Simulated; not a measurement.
C₂H₅BO, SMILES OB1CC1: vertical energies of changing the electron count, run with the program's Python interface.

`run_ip.py`
```python
from dataclasses import dataclass

import dft


@dataclass
class Options:
    basis: str = "def2-SVPD"
    xc: str = "r2scan"


cfg = Options()


def energy(molecule, charge=0, unpaired=0):
    calc = (
        molecule.calculation()
        .basis(gaussian=cfg.basis)
        .functional(cfg.xc)
    )
    if charge:
        calc = calc.charge(charge)
    if unpaired:
        calc = calc.spin("collinear", total=unpaired)
    report = calc.run(threads=1).report
    if report["published_state_doubts"]:
        print("  doubts:", report["published_state_doubts"])
    return report["free_energy_ev"]


def main() -> None:
    geometry = (
        dft.Crystal.molecule()
        .atom("O", [-0.7867, 0.8542, -1.7863])
        .atom("B", [-0.2511, 0.2396, -0.6359])
        .atom("C", [0.8875, 0.0338, 0.4415])
        .atom("C", [-0.1863, -0.8262, 0.5577])
        .atom("H", [-1.3536, 1.645, -1.4381])
        .atom("H", [1.8315, -0.4239, 0.0315])
        .atom("H", [1.0071, 0.8604, 1.1984])
        .atom("H", [-0.087, -1.8636, 0.2018])
        .atom("H", [-0.9729, -0.5656, 1.4122])
    )

    parent = energy(geometry, 0, 0)
    cation = energy(geometry, 1, 1)
    print(f"E(N)   = {parent:.5f} eV")
    print(f"E(N-1) = {cation:.5f} eV  (1 unpaired)")
    print(f"vertical ionisation energy {cation - parent:.3f} eV")
    anion = energy(geometry, -1, 1)
    print(f"E(N+1) = {anion:.5f} eV  (1 unpaired)")
    print(f"vertical electron affinity {parent - anion:.3f} eV" + ("" if anion < parent else " (unbound in this basis)"))
    print(f"fundamental gap IP - EA = {cation + anion - 2 * parent:.3f} eV")


if __name__ == "__main__":
    main()
```

What does it cost to change the electron count at this fixed geometry?

At this unrelaxed geometry removing an electron costs 7.75 eV and an added one is unbound in this basis (by 0.75 eV).

What the script printed:

Output of `python run_ip.py`:
```text
E(N)   = -4870.97348 eV
E(N-1) = -4863.21883 eV  (1 unpaired)
vertical ionisation energy 7.755 eV
E(N+1) = -4870.22363 eV  (1 unpaired)
vertical electron affinity -0.750 eV (unbound in this basis)
fundamental gap IP - EA = 8.505 eV
```

Notes:
- Total energies depend on the basis set; only differences at equal settings carry meaning.
- The geometry is a force-field or estimated start, not a minimum of this method, and the basis set is short of its limit. All parts are taken at fixed geometry, without zero-point energy. At an unrelaxed start these energies can be a whole eV from those at the minimum, and a small affinity can change sign.
- A negative electron affinity means that the anion is unbound here; its size hangs on the basis and tends to about zero as the basis grows, and so does its part in any gap built on it.
- Finished in 22 s on 1 thread of Intel(R) Xeon(R) 6975P-C (Granite Rapids) (shared host), peak memory 0.38 GiB.
